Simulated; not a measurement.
# EuZn (CsCl type): the equilibrium volume

At what volume is EuZn (CsCl type) free of pressure?

Method: DFT PBE, scalar-relativistic, plane waves, PAW.

### 1 The system as given

Symmetry: Pm-3m, No. 221, cubic system. The conventional cell has a = 3.821 Å, b = 3.821 Å, c = 3.821 Å, α = 90.00°, β = 90.00°, γ = 90.00°. Around Eu (site symmetry m-3m) lie 8 Zn at 3.31 Å. Zn (site symmetry m-3m) is surrounded by 8 Eu at 3.31 Å.

As a file:

```xyz
2
Lattice="3.8206 0.0000 0.0000 0.0000 3.8206 0.0000 0.0000 0.0000 3.8206" Properties=species:S:1:pos:R:3 pbc="T T T"
Eu    0.0000    0.0000    0.0000
Zn    1.9103    1.9103    1.9103
```

Starting moments: Eu 7.00 μB.

### 2 The first run

The input, input.yaml:

```yaml
crystal:
  lattice:
    - [3.8206491774, 0.0, 0.0]
    - [0.0, 3.8206491774, 0.0]
    - [0.0, 0.0, 3.8206491774]
  atoms:
    - { symbol: Eu, position: [0.0, 0.0, 0.0], spin: 7.0 }
    - { symbol: Zn, position: [0.5, 0.5, 0.5] }
basis:
  ecutwfc: 420
  ecutrho_ratio: 4
kpoints:
  mp_grid: { grid: [10, 10, 10] }
hamiltonian:
  xc: pbe
scf:
  occupations: { method: gaussian, width: 0.05 }
output:
  forces: true
  stress: true
  eigenvalues: true
  populations: true
magnetization:
  spin_polarized: true
```

The program printed (excerpt; [...] marks lines left out):

```text
Warning: RAYON_NUM_THREADS=2 ignored (pool sized by the plan → 2); use --threads N
Eu: projections on atomic orbitals take those of the free atom [Kr 4d10] 4f7 5s2 5p6 5d0 6s2, of charge +0.00 (hamiltonian.pseudopotentials.projection_atoms); the dataset's partial waves leave at most 1.0e-3 of an orbital's norm unspanned inside its sphere
[...]
Pseudopotentials: kind: paw
Pseudopotential: Eu, paw, valence charge 17, recommended cutoff 420 eV (normal), Eu.paw
Pseudopotential: Zn, paw, valence charge 12, recommended cutoff 420 eV (normal), Zn.paw
Functional definition: PBE
[...]
Crystal: 2 atoms, lattice volume = 55.771 Å³
Basis set: ecut = 420 eV, 1045 PW (Γ), exchange–correlation on 54×54×54 points (8 copies of the dense FFT grid, shifted against one another)
Bands: 22, of which v1, the nominal top of the filled ones, is band 15 counted from 1 (14 counted from 0)
Symmetry: 48 space group operations
Space group: Pm-3m (ITA 221), of the structure as read, at distance tolerance 3.8e-5 Å
Magnetic group: BNS 221.92 (UNI 1594), of the structure as read, at distance tolerance 3.8e-5 Å
k-points: 56 of 1000
[...]
Starting moments: Σ|m| = 7 μB on 1 of 2 sites
[...]
SCF iter   1: F=—  HF=-12085.353113 eV  |F-HF|=—  |Δ(HF+E_count)|=         —  Δρ=4.17e-2 (↑4.17e-2 ↓2.30e-2)  dr2=9.39e-1  dr2_m=3.74e-1  M=7.012 μB ∫|m|=7.017 μB  β_m=0.30  ethr=3.10e-3  ⟨swp⟩=6.0  Hψ=10740  notcnv=0
[...]
spin=Collinear: Kerker preconditioning applied to the charge; magnetization (m = ρ↑ − ρ↓) channel mixes plain (no charge-response kernel on spin).
[...]
SCF iter  12: F=-12086.076715 eV  HF=-12086.076715 eV  |F-HF|=6.28e-8  |Δ(HF+E_count)|=   4.15e-8  Δρ=1.10e-5 (↑1.10e-5 ↓1.58e-6)  dr2=6.78e-8  dr2_m=1.46e-8  M=7.015 μB ∫|m|=7.024 μB  ethr=3.45e-10  ⟨swp⟩=6.7  Hψ=11091  notcnv=0
[...]
SCF converged after 12 iterations
Magnetization: 7.0149 μB (18.0074 up, 10.9926 down)
Absolute magnetization: 7.0233 μB (∫|ρ↑−ρ↓|, with the PAW one-centre terms)
Spin contamination: 0.0154 ħ² per cell (⟨S²⟩ above its minimum at these occupations)
Per-site moments (μB) at R_I (Å): [(6.797482019329824, 1.3648714392128138), (0.02290003841292326, 1.3648714392128138)]
Free energy (F): -12086.076715 eV
[...]
E sigma→0 (E₀):  -12086.075499 eV
Entropy (-TS):   -0.002430 eV (-1.215 meV/atom)
Fermi energy:    9.618006 eV
[...]
--- Forces (eV/Å), atoms counted from 1 ---
  atom   1  Eu    -0.00000000    -0.00000000    -0.00000000
  atom   2  Zn     0.00000000    -0.00000000     0.00000000
[...]
--- Stress (GPa, compression-positive) ---
       -1.753572       0.000000       0.000000
        0.000000      -1.753572      -0.000000
        0.000000      -0.000000      -1.753572
  P = ⅓ Tr σ = -1.7536 GPa (-17.536 kbar)
--- Band table (eV; the first three rows and the last of 112) ---
  k-point 0 ↑: bands = ["-31.7638", "-10.3879", "-10.3879", "-10.3879", "2.6697", "2.6697", "2.7863", "2.7863", "2.7863", "3.3313", "9.2484", "9.2484", "9.2484", "9.2805", "9.2805", "9.2805", "9.3185", "9.9675", "9.9675", "14.0248", "14.0248", "14.0248"]
[...]
--- Löwdin populations: 2 sites ---
  site symbol       q [e]    m [muB]
     0     Eu     17.7322     7.0246
     1     Zn     11.0285    -0.0248
  spilling = 0.008249 (of n_electrons = 29.000000)
```

It took 15 s on 2 threads of an Arm CPU, shared host; peak memory 0.46 GiB.

Read off: volume 27.886 Å³/atom, pressure -1.75 GPa, metallic, moments in the atoms' spheres Eu 6.80 μB.

### 3 Volume 27.560 Å³/atom

Edit input.yaml of step 2 so:

```diff
@@ -2,7 +2,7 @@
   lattice:
-    - [3.8206491774, 0.0, 0.0]
-    - [0.0, 3.8206491774, 0.0]
-    - [0.0, 0.0, 3.8206491774]
+    - [3.8057023738, 0.0, 0.0]
+    - [0.0, 3.8057023738, 0.0]
+    - [0.0, 0.0, 3.8057023738]
   atoms:
-    - { symbol: Eu, position: [0.0, 0.0, 0.0], spin: 7.0 }
+    - { symbol: Eu, position: [0.0, 0.0, 0.0], spin: 7.48 }
     - { symbol: Zn, position: [0.5, 0.5, 0.5] }
```

The program printed (excerpt; [...] marks lines left out):

```text
Warning: where an SCF of this run starts from atoms to list the orders of its open shells, Eu (site 0, from 0) starts with 6.32 μB on its 4f shell and 0.68 μB on its 5d shell, in the place of the 7.48 μB that the deck gives it: its open shells can hold no more by Hund's first rule. To [...]
Warning: RAYON_NUM_THREADS=2 ignored (pool sized by the plan → 2); use --threads N
Eu: projections on atomic orbitals take those of the free atom [Kr 4d10] 4f7 5s2 5p6 5d0 6s2, of charge +0.00 (hamiltonian.pseudopotentials.projection_atoms); the dataset's partial waves leave at most 1.0e-3 of an orbital's norm unspanned inside its sphere
[...]
Pseudopotentials: kind: paw
Pseudopotential: Eu, paw, valence charge 17, recommended cutoff 420 eV (normal), Eu.paw
Pseudopotential: Zn, paw, valence charge 12, recommended cutoff 420 eV (normal), Zn.paw
Functional definition: PBE
[...]
Crystal: 2 atoms, lattice volume = 55.119 Å³
[...]
Spin contamination: 0.0159 ħ² per cell (⟨S²⟩ above its minimum at these occupations)
Per-site moments (μB) at R_I (Å): [(6.792267428999457, 1.3595319106683361), (0.02336032761251358, 1.3595319106683361)]
Free energy (F): -12086.083201 eV
[...]
E sigma→0 (E₀):  -12086.081971 eV
Entropy (-TS):   -0.002460 eV (-1.230 meV/atom)
Fermi energy:    9.758510 eV
[...]
--- Forces (eV/Å), atoms counted from 1 ---
  atom   1  Eu     0.00000000    -0.00000000    -0.00000000
  atom   2  Zn     0.00000000    -0.00000000     0.00000000
[...]
--- Stress (GPa, compression-positive) ---
       -1.436680       0.000000       0.000000
        0.000000      -1.436680       0.000000
        0.000000       0.000000      -1.436680
  P = ⅓ Tr σ = -1.4367 GPa (-14.367 kbar)
--- Band table (eV; the first three rows and the last of 112) ---
  k-point 0 ↑: bands = ["-31.6146", "-10.2342", "-10.2342", "-10.2342", "2.7987", "2.7987", "2.9195", "2.9195", "2.9195", "3.4339", "9.3870", "9.3870", "9.3870", "9.4198", "9.4198", "9.4198", "9.4583", "10.0954", "10.0954", "14.2105", "14.2105", "14.2105", "14.3982"]
[...]
--- Löwdin populations: 2 sites ---
  site symbol       q [e]    m [muB]
     0     Eu     17.7431     7.0215
     1     Zn     11.0202    -0.0245
  spilling = 0.008161 (of n_electrons = 29.000000)
```

Wall time 15 s (2 threads of an Arm CPU, shared host); peak memory 0.46 GiB.

Result: volume 27.560 Å³/atom, pressure -1.44 GPa, a metal on this mesh, moments in the atoms' spheres Eu 6.79 μB.

### 4 Next volume: 26.303 Å³/atom

Edit input.yaml of step 3 so:

```diff
@@ -2,7 +2,7 @@
   lattice:
-    - [3.8057023738, 0.0, 0.0]
-    - [0.0, 3.8057023738, 0.0]
-    - [0.0, 0.0, 3.8057023738]
+    - [3.7469621369, 0.0, 0.0]
+    - [0.0, 3.7469621369, 0.0]
+    - [0.0, 0.0, 3.7469621369]
   atoms:
-    - { symbol: Eu, position: [0.0, 0.0, 0.0], spin: 7.48 }
+    - { symbol: Eu, position: [0.0, 0.0, 0.0], spin: 7.47 }
     - { symbol: Zn, position: [0.5, 0.5, 0.5] }
```

The program printed (excerpt; [...] marks lines left out):

```text
Warning: where an SCF of this run starts from atoms to list the orders of its open shells, Eu (site 0, from 0) starts with 6.32 μB on its 4f shell and 0.68 μB on its 5d shell, in the place of the 7.47 μB that the deck gives it: its open shells can hold no more by Hund's first rule. To [...]
Warning: RAYON_NUM_THREADS=2 ignored (pool sized by the plan → 2); use --threads N
Eu: projections on atomic orbitals take those of the free atom [Kr 4d10] 4f7 5s2 5p6 5d0 6s2, of charge +0.00 (hamiltonian.pseudopotentials.projection_atoms); the dataset's partial waves leave at most 1.0e-3 of an orbital's norm unspanned inside its sphere
[...]
Pseudopotentials: kind: paw
Pseudopotential: Eu, paw, valence charge 17, recommended cutoff 420 eV (normal), Eu.paw
Pseudopotential: Zn, paw, valence charge 12, recommended cutoff 420 eV (normal), Zn.paw
Functional definition: PBE
[...]
Crystal: 2 atoms, lattice volume = 52.606 Å³
[...]
Spin contamination: 0.0189 ħ² per cell (⟨S²⟩ above its minimum at these occupations)
Per-site moments (μB) at R_I (Å): [(6.770398926203171, 1.3385478139992033), (0.02438708220933296, 1.3385478139992033)]
Free energy (F): -12086.094934 eV
[...]
E sigma→0 (E₀):  -12086.093581 eV
Entropy (-TS):   -0.002705 eV (-1.352 meV/atom)
Fermi energy:    10.331249 eV
[...]
--- Forces (eV/Å), atoms counted from 1 ---
  atom   1  Eu    -0.00000000     0.00000000     0.00000000
  atom   2  Zn     0.00000000    -0.00000000    -0.00000000
[...]
--- Stress (GPa, compression-positive) ---
       -0.000886       0.000000       0.000000
        0.000000      -0.000886       0.000000
        0.000000      -0.000000      -0.000886
  P = ⅓ Tr σ = -0.0009 GPa (-0.009 kbar)
--- Band table (eV; the first three rows and the last of 112) ---
  k-point 0 ↑: bands = ["-31.0086", "-9.6090", "-9.6090", "-9.6090", "3.3222", "3.3222", "3.4610", "3.4610", "3.4610", "3.8575", "9.9506", "9.9506", "9.9506", "9.9859", "9.9859", "9.9859", "10.0270", "10.6173", "10.6173", "14.9712", "14.9712", "14.9712", "15.1373"]
[...]
--- Löwdin populations: 2 sites ---
  site symbol       q [e]    m [muB]
     0     Eu     17.7869     7.0057
     1     Zn     10.9870    -0.0228
  spilling = 0.007797 (of n_electrons = 29.000000)
```

It took 15 s on 2 threads of an Arm CPU, shared host; peak memory 0.45 GiB.

Read off: volume 26.303 Å³/atom, pressure 0.00 GPa, no gap, moments in the atoms' spheres Eu 6.77 μB.

### 5 Pressure against volume so far

```
step  level      mesh  relaxed  volume (Å³/atom)  pressure (GPa)
   2    PBE  10×10×10  nothing            27.886           -1.75
   3    PBE  10×10×10  nothing            27.560           -1.44
   4    PBE  10×10×10  nothing            26.303            0.00
```

The cell before and after:

| cell as typed | before | after | change |
| --- | --- | --- | --- |
| a (Å) | 3.821 | 3.747 | -1.9 % |
| b (Å) | 3.821 | 3.747 | -1.9 % |
| c (Å) | 3.821 | 3.747 | -1.9 % |
| volume (Å³/atom) | 27.886 | 26.303 | -5.7 % |
| shortest distance (Å) | 3.309 | 3.245 | -1.9 % |
| space group | Pm-3m | Pm-3m | same |

### 6 What came out

| quantity | value |
| --- | --- |
| volume | 26.303 Å³/atom |
| pressure | 0.00 GPa |
| conventional cell | a = 3.747 Å, b = 3.747 Å, c = 3.747 Å, α = 90.00°, β = 90.00°, γ = 90.00° |
| gap on the mesh | none (metal) |
| spin moments in spheres | Eu 6.77 μB |

What this shows: Over the 3 runs shown the cell moved from 27.89 to 26.30 Å³/atom, a change of -5.7 %, where the pressure is zero within 0.01 GPa. Without a U the 4f levels lie nearer the Fermi level than in photoemission. Spin–orbit coupling, which splits the 4f levels, is left out.
